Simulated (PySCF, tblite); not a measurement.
# C₂H₃IO: NMR shieldings, spin-spin couplings, relativistic core levels

Aim: compute the NMR shieldings, spin-spin couplings, relativistic core levels of C₂H₃IO (`CC(=O)I`).

Computed with tblite 0.8.0 and PySCF 2.14.0 and routines of our own; the level stands in each step. Atoms count from 0.

## Step 1: The system as given

7 atoms, charge 0, multiplicity 1; geometry from: force field or distance geometry start.

## Step 2: Geometry optimisation with GFN2-xTB

The job: settings as JSON, then the geometry in Å.

```
{"job": {"kind": "relax", "xc": "GFN2-xTB", "basis": "xTB"}, "charge": 0, "multiplicity": 1}
C     -0.685000    -0.146500     0.070400
C      0.698700     0.365800    -0.161500
O      0.941100     1.482300    -0.568800
I      2.271000    -0.992900     0.299700
H     -1.361900     0.734600     0.213900
H     -0.776400    -0.773700     0.966800
H     -1.084200    -0.664600    -0.847500
```

Run with:

```console
> OMP_NUM_THREADS=1 python heavy_run.py task.json out
```

This one command runs all jobs of the session in turn.

The log of the run:

```text
step      E/eV     max force
  0    -372.08982    2.512
  1    -372.12306    3.364
  2    -372.19143    0.479
  3    -372.20080    0.263
  4    -372.20791    0.229
  5    -372.21220    0.247
  6    -372.21682    0.175
  7    -372.21875    0.137
  8    -372.22048    0.158
  9    -372.22238    0.180
 10    -372.22448    0.200
 11    -372.22575    0.117
 12    -372.22623    0.048
 13    -372.22646    0.047
 14    -372.22670    0.064
 15    -372.22691    0.060
 16    -372.22708    0.042
 17    -372.22727    0.049
 18    -372.22759    0.077
 19    -372.22817    0.135
 20    -372.22919    0.188
 21    -372.23096    0.226
 22    -372.23373    0.261
 23    -372.23648    0.231
 24    -372.23831    0.140
 25    -372.23931    0.125
 26    -372.24037    0.130
 27    -372.24110    0.112
 28    -372.24162    0.103
 29    -372.24219    0.096
 30    -372.24259    0.060
 31    -372.24277    0.032
 32    -372.24285    0.031
 33    -372.24293    0.034
 34    -372.24299    0.038
 35    -372.24302    0.013
 36    -372.24303    0.008
```

Hardware: 1 thread of Arm Neoverse N1, shared host.

Relaxation path: (not every step is listed)

| step | energy from step 0 (eV) | largest force (eV/Å) |
| --- | --- | --- |
| 0 | 0.0000 | 2.5121 |
| 1 | -0.0332 | 3.3635 |
| 2 | -0.1016 | 0.4791 |
| 3 | -0.1110 | 0.2635 |
| 4 | -0.1181 | 0.2295 |
| 5 | -0.1224 | 0.2471 |
| 6 | -0.1270 | 0.1748 |
| 7 | -0.1289 | 0.1370 |
| 8 | -0.1307 | 0.1576 |
| 10 | -0.1347 | 0.1998 |
| 12 | -0.1364 | 0.0481 |
| 14 | -0.1369 | 0.0641 |
| 16 | -0.1373 | 0.0424 |
| 18 | -0.1378 | 0.0770 |
| 20 | -0.1394 | 0.1881 |
| 22 | -0.1439 | 0.2608 |
| 24 | -0.1485 | 0.1403 |
| 26 | -0.1506 | 0.1296 |
| 28 | -0.1518 | 0.1026 |
| 30 | -0.1528 | 0.0600 |
| 31 | -0.1530 | 0.0324 |
| 32 | -0.1530 | 0.0314 |
| 33 | -0.1531 | 0.0336 |
| 34 | -0.1532 | 0.0378 |
| 35 | -0.1532 | 0.0131 |
| 36 | -0.1532 | 0.0081 |

Distances of close pairs at the start and the end, largest changes first:

| bond | before (Å) | after (Å) | change (Å) |
| --- | --- | --- | --- |
| C1–I3 | 2.129 | 2.188 | +0.060 |
| C0–H6 | 1.127 | 1.089 | -0.038 |
| C1–O2 | 1.213 | 1.178 | -0.035 |
| C0–H4 | 1.120 | 1.089 | -0.031 |
| C0–C1 | 1.494 | 1.480 | -0.013 |
| C0–H5 | 1.098 | 1.089 | -0.009 |

The end geometry stands in the next job.

## Step 3: Infrared spectrum with GFN2-xTB

The job: settings as JSON, then the geometry in Å.

```
{"job": {"kind": "ir", "xc": "GFN2-xTB", "basis": "xTB"}, "charge": 0, "multiplicity": 1}
C     -0.705529    -0.108314     0.064857
C      0.655050     0.442305    -0.127945
O      0.990524     1.549642    -0.347269
I      2.183718    -1.114556     0.041246
H     -1.442114     0.688822    -0.026481
H     -0.778710    -0.572973     1.047193
H     -0.899605    -0.880022    -0.678679
```

The log of the run:

```text
mode    cm-1     km/mol
  1     134.7      0.93
  2     281.2      0.09
  3     321.3      1.46
  4     467.7      7.32
  5     556.2     86.35
  6     980.1     74.29
  7     988.4     21.43
  8    1078.0    231.49
  9    1365.6     54.16
 10    1427.3     19.28
 11    1430.1     12.40
 12    1872.0    627.54
 13    3015.1      0.10
 14    3023.4      5.69
 15    3030.8     15.11
```

Hardware: 1 thread of Arm Neoverse N1, shared host.

The strongest bands and the atoms that carry them (share of the mass-weighted mode):

| cm⁻¹ | km/mol | atoms |
| --- | --- | --- |
| 556 | 86.3 | C1 38 %, O2 28 %, C0 16 %, H4 15 % |
| 980 | 74.3 | C0 35 %, C1 21 %, O2 14 %, H6 14 % |
| 988 | 21.4 | H5 29 %, H6 29 %, C0 18 %, C1 17 % |
| 1078 | 231.5 | H4 38 %, C1 29 %, C0 22 % |
| 1366 | 54.2 | H5 33 %, H6 33 %, C0 18 %, H4 16 % |
| 1427 | 19.3 | H4 52 %, H5 27 %, H6 16 % |
| 1872 | 627.5 | C1 61 %, O2 38 % |
| 3031 | 15.1 | H4 52 %, H6 20 %, H5 19 % |

## Step 4: Relaxing the molecule at PBE0-D3(BJ)/def2-SVP

The job: settings as JSON, then the geometry in Å.

```
{"job": {"xc": "PBE0", "basis": "def2-SVP", "d3": "d3bj", "grid": 1, "maxiter": 30, "shake": 0.01, "kind": "geom"}, "charge": 0, "multiplicity": 1}
C     -0.685120    -0.133870     0.069040
C      0.649370     0.437780    -0.130100
O      0.970320     1.547320    -0.355920
I      2.216950    -1.112300     0.037720
H     -1.444930     0.682140    -0.037030
H     -0.782620    -0.568150     1.044810
H     -0.890030    -0.882020    -0.678440
```

The log of the run:

```text
step   0  E = -450.67164190  max force = 0.028079
step   1  E = -450.67353214  max force = 0.003044
step   2  E = -450.67356362  max force = 0.001260
step   3  E = -450.67356751  max force = 0.000751
step   4  E = -450.67357295  max force = 0.000090
optimisation converged
```

Wall time 27 s (1 thread of Arm Neoverse N1, shared host); peak memory 0.36 GiB.

Step by step:

| step | energy from step 0 (eV) | largest force component (eV/Å) |
| --- | --- | --- |
| 0 | 0.0000 | 1.4439 |
| 1 | -0.0514 | 0.1565 |
| 2 | -0.0523 | 0.0648 |
| 3 | -0.0524 | 0.0386 |
| 4 | -0.0525 | 0.0046 |

Distances of close pairs at the start and the end, largest changes first:

| bond | before (Å) | after (Å) | change (Å) |
| --- | --- | --- | --- |
| C0–C1 | 1.465 | 1.494 | +0.029 |
| C0–H5 | 1.072 | 1.099 | +0.027 |
| C0–H6 | 1.077 | 1.099 | +0.022 |
| C0–H4 | 1.120 | 1.099 | -0.021 |
| C1–I3 | 2.211 | 2.219 | +0.008 |
| C1–O2 | 1.177 | 1.177 | -0.000 |

The end geometry stands in the next job.

| at the end point | value |
| --- | --- |
| point group (found at 0.08 Å tolerance) | Cs |
| rotational constants (GHz, main isotopes) | 10.177, 2.190, 1.823 |
| dipole moment (D) | 2.81 |

## Step 5: NMR shieldings: PBE/pcJ-1 I:dyall-v2z, spin–orbit

The job: settings as JSON, then the geometry in Å.

```
{"job": {"kind": "hnmr", "xc": "PBE", "basis": {"default": "pcJ-1", "I": "dyall-v2z"}, "rel": "so"}, "charge": 0, "multiplicity": 1}
C     -0.635125    -0.223125     0.044261
C      0.740886     0.323890    -0.154207
O      1.054011     1.428226    -0.413049
I      2.294241    -1.241788     0.091109
H     -1.364187     0.591456    -0.066315
H     -0.708366    -0.681369     1.040513
H     -0.821038    -1.014258    -0.696266
```

With the program's defaults for keys left out, this is: PBE/pcJ-1 I:dyall-v2z GIAO NMR shielding, X2C with spin-orbit coupling, screened-nuclear two-electron part, Gaussian nuclei, gas phase.

The log of the run:

```text
spin-free SCF
coarse grid: 30984 points
cycle   1  E = -7268.2848585773  dE =  1.053e-01  |g| = 8.670e-01  |ddm| = 2.362e+00
cycle   2  E = -7266.6787272639  dE =  1.606e+00  |g| = 2.759e+00  |ddm| = 2.765e+00
cycle   3  E = -7268.3615658007  dE = -1.683e+00  |g| = 4.468e-01  |ddm| = 2.700e+00
cycle   4  E = -7268.4009801586  dE = -3.941e-02  |g| = 2.564e-01  |ddm| = 8.665e-01
cycle   5  E = -7268.4150107945  dE = -1.403e-02  |g| = 1.033e-01  |ddm| = 3.802e-01
cycle   6  E = -7268.4176340433  dE = -2.623e-03  |g| = 3.036e-02  |ddm| = 1.465e-01
cycle   7  E = -7268.4179709814  dE = -3.369e-04  |g| = 7.590e-03  |ddm| = 5.723e-02
cycle   8  E = -7268.4179813088  dE = -1.033e-05  |g| = 2.021e-03  |ddm| = 8.807e-03
cycle   9  E = -7268.4179822594  dE = -9.505e-07  |g| = 1.622e-04  |ddm| = 2.344e-03
final grid: 63784 points
cycle  10  E = -7268.4189685218  dE = -6.768e-06  |g| = 6.120e-03  |ddm| = 6.394e-04
cycle  11  E = -7268.4189684985  dE =  2.335e-08  |g| = 3.606e-04  |ddm| = 5.273e-04
cycle  12  E = -7268.4189682285  dE =  2.700e-07  |g| = 1.200e-03  |ddm| = 1.412e-03
cycle  13  E = -7268.4189685263  dE = -2.979e-07  |g| = 5.664e-05  |ddm| = 1.031e-03
cycle  14  E = -7268.4189685270  dE = -6.112e-10  |g| = 1.474e-05  |ddm| = 7.969e-05
converged SCF energy = -7268.4189685270
two-component SCF
cycle   1  E = -7267.4852729919  dE = -7.267e+03  |FDS-SDF| = 1.220e+02
cycle   2  E = -7269.6564503933  dE = -2.171e+00  |FDS-SDF| = 8.170e-02
cycle   3  E = -7269.6564302153  dE =  2.018e-05  |FDS-SDF| = 1.934e-02
cycle   4  E = -7269.6563161992  dE =  1.140e-04  |FDS-SDF| = 2.212e-02
cycle   5  E = -7269.6564456191  dE = -1.294e-04  |FDS-SDF| = 1.053e-02
cycle   6  E = -7269.6564663785  dE = -2.076e-05  |FDS-SDF| = 3.625e-03
cycle   7  E = -7269.6564689447  dE = -2.566e-06  |FDS-SDF| = 5.563e-04
cycle   8  E = -7269.6564689814  dE = -3.676e-08  |FDS-SDF| = 6.923e-05
cycle   9  E = -7269.6564689826  dE = -1.226e-09  |FDS-SDF| = 2.125e-05
converged, E = -7269.6564689826

Field gradients (au) and densities at the nuclei (bohr^-3)
atom        Vxx        Vyy        Vzz        centre      nuclear mean
  0 C     -0.0486    -0.0946     0.1432        126.069        126.066
  1 C      0.0030     0.3684    -0.3714        126.434        126.432
  2 O      0.2832     1.0153    -1.2985        312.006        311.996
  3 I     -3.5263    -5.6915     9.2178     246308.391     238488.326
  4 H     -0.1345    -0.1460     0.2805          0.474          0.474
  5 H     -0.1333    -0.1479     0.2813          0.470          0.470
  6 H     -0.1332    -0.1477     0.2809          0.470          0.470
without picture change
  3 I                            9.9999                    538530.543

Core orbital energies (eV)
atom   shell        mean    spread
  3 I  1s       -32914.820   0.000
  3 I  2s        -5084.905   0.000
  3 I  3s        -1025.756   0.000
  3 I  4s         -179.358   0.000
  3 I  5s          -17.326   0.000
  3 I  2p1/2     -4769.904   0.000
  3 I  2p3/2     -4472.946   0.034
  3 I  3p1/2      -895.833   0.000
  3 I  3p3/2      -839.761   0.091
  3 I  4p1/2      -134.042   0.000
  3 I  4p3/2      -123.105   0.229
  3 I  3d3/2      -611.113   0.083
  3 I  3d5/2      -599.478   0.109
  3 I  4d3/2       -50.355   0.261
  3 I  4d5/2       -48.640   0.350

vertical triplet (scalar unrestricted SCF): 4.266 eV

Shielding tensors (ppm)
atom      isotropic    diamagn.    paramagn.     s11        s22        s33       span
  0 C       130.61      251.14     -120.53      97.62     102.05     192.16      94.54
  1 C        17.08      248.71     -231.62     -92.62      39.51     104.36     196.97
  2 O      -330.19      397.74     -727.94    -748.02    -359.31     116.75     864.76
  3 I      4005.62     5086.65    -1081.03    2789.64    3132.60    6094.61    3304.97
  4 H        28.55       29.28       -0.72      24.09      26.10      35.48      11.39
  5 H        28.63       28.78       -0.15      25.13      28.55      32.20       7.07
  6 H        28.67       28.72       -0.05      25.33      28.45      32.22       6.89
```

Run time: 95 s. Hardware: 1 thread of Arm Neoverse N1, shared host; peak memory 0.94 GiB.

From this job:

| quantity | value |
| --- | --- |
| energy from spin-orbit coupling | -1.2375 Eh |

## Step 6: Spin-spin couplings: PBE/pcJ-1 I:dyall-v2z, spin–orbit

Settings changed since step 5:

```diff
@@ -1,2 +1,2 @@
-{"job": {"kind": "hnmr", "xc": "PBE", "basis": {"default": "pcJ-1", "I": "dyall-v2z"}, "rel": "so"}, "charge": 0, "multiplicity": 1}
+{"job": {"kind": "hj", "xc": "PBE", "basis": {"default": "pcJ-1", "I": "dyall-v2z"}, "rel": "so", "atoms": [3]}, "charge": 0, "multiplicity": 1}
 C     -0.635125    -0.223125     0.044261
```

Method: PBE/pcJ-1 I:dyall-v2z indirect spin-spin coupling, X2C with spin-orbit coupling, screened-nuclear two-electron part, Gaussian nuclei, gas phase.

The log of the run:

```text
spin-free SCF
coarse grid: 30984 points
cycle   1  E = -7268.2848585773  dE =  1.053e-01  |g| = 8.670e-01  |ddm| = 2.362e+00
cycle   2  E = -7266.6787272639  dE =  1.606e+00  |g| = 2.759e+00  |ddm| = 2.765e+00
cycle   3  E = -7268.3615658007  dE = -1.683e+00  |g| = 4.468e-01  |ddm| = 2.700e+00
cycle   4  E = -7268.4009801586  dE = -3.941e-02  |g| = 2.564e-01  |ddm| = 8.665e-01
cycle   5  E = -7268.4150107945  dE = -1.403e-02  |g| = 1.033e-01  |ddm| = 3.802e-01
cycle   6  E = -7268.4176340433  dE = -2.623e-03  |g| = 3.036e-02  |ddm| = 1.465e-01
cycle   7  E = -7268.4179709814  dE = -3.369e-04  |g| = 7.590e-03  |ddm| = 5.723e-02
cycle   8  E = -7268.4179813088  dE = -1.033e-05  |g| = 2.021e-03  |ddm| = 8.807e-03
cycle   9  E = -7268.4179822594  dE = -9.505e-07  |g| = 1.622e-04  |ddm| = 2.344e-03
final grid: 63784 points
cycle  10  E = -7268.4189685218  dE = -6.768e-06  |g| = 6.120e-03  |ddm| = 6.394e-04
cycle  11  E = -7268.4189684985  dE =  2.335e-08  |g| = 3.606e-04  |ddm| = 5.273e-04
cycle  12  E = -7268.4189682285  dE =  2.700e-07  |g| = 1.200e-03  |ddm| = 1.412e-03
cycle  13  E = -7268.4189685263  dE = -2.979e-07  |g| = 5.664e-05  |ddm| = 1.031e-03
cycle  14  E = -7268.4189685270  dE = -6.112e-10  |g| = 1.474e-05  |ddm| = 7.969e-05
converged SCF energy = -7268.4189685270
two-component SCF
cycle   1  E = -7267.4852729919  dE = -7.267e+03  |FDS-SDF| = 1.220e+02
cycle   2  E = -7269.6564503933  dE = -2.171e+00  |FDS-SDF| = 8.170e-02
cycle   3  E = -7269.6564302153  dE =  2.018e-05  |FDS-SDF| = 1.934e-02
cycle   4  E = -7269.6563161992  dE =  1.140e-04  |FDS-SDF| = 2.212e-02
cycle   5  E = -7269.6564456191  dE = -1.294e-04  |FDS-SDF| = 1.053e-02
cycle   6  E = -7269.6564663785  dE = -2.076e-05  |FDS-SDF| = 3.625e-03
cycle   7  E = -7269.6564689447  dE = -2.566e-06  |FDS-SDF| = 5.563e-04
cycle   8  E = -7269.6564689814  dE = -3.676e-08  |FDS-SDF| = 6.923e-05
cycle   9  E = -7269.6564689826  dE = -1.226e-09  |FDS-SDF| = 2.125e-05
converged, E = -7269.6564689826

Indirect spin-spin couplings
  i        j     bonds      J/Hz   K/1e19 T2/J   anisotropy/Hz
  3 127I    0  13C    2       15.12       24.84       119.8
  3 127I    1  13C    1     -203.63     -334.57       -91.4
  3 127I    2  17O    2       59.08     -180.01       217.7
  3 127I    4   1H    3       10.81        4.47        46.8
  3 127I    5   1H    3       -4.99       -2.06        11.6
  3 127I    6   1H    3       -5.11       -2.11        11.4
```

It took 55 s on 1 thread of Arm Neoverse N1, shared host; peak memory 0.82 GiB.

From this job:

| quantity | value |
| --- | --- |
| energy from spin-orbit coupling | -1.2375 Eh |

(Part 1 of 3 ends here.)
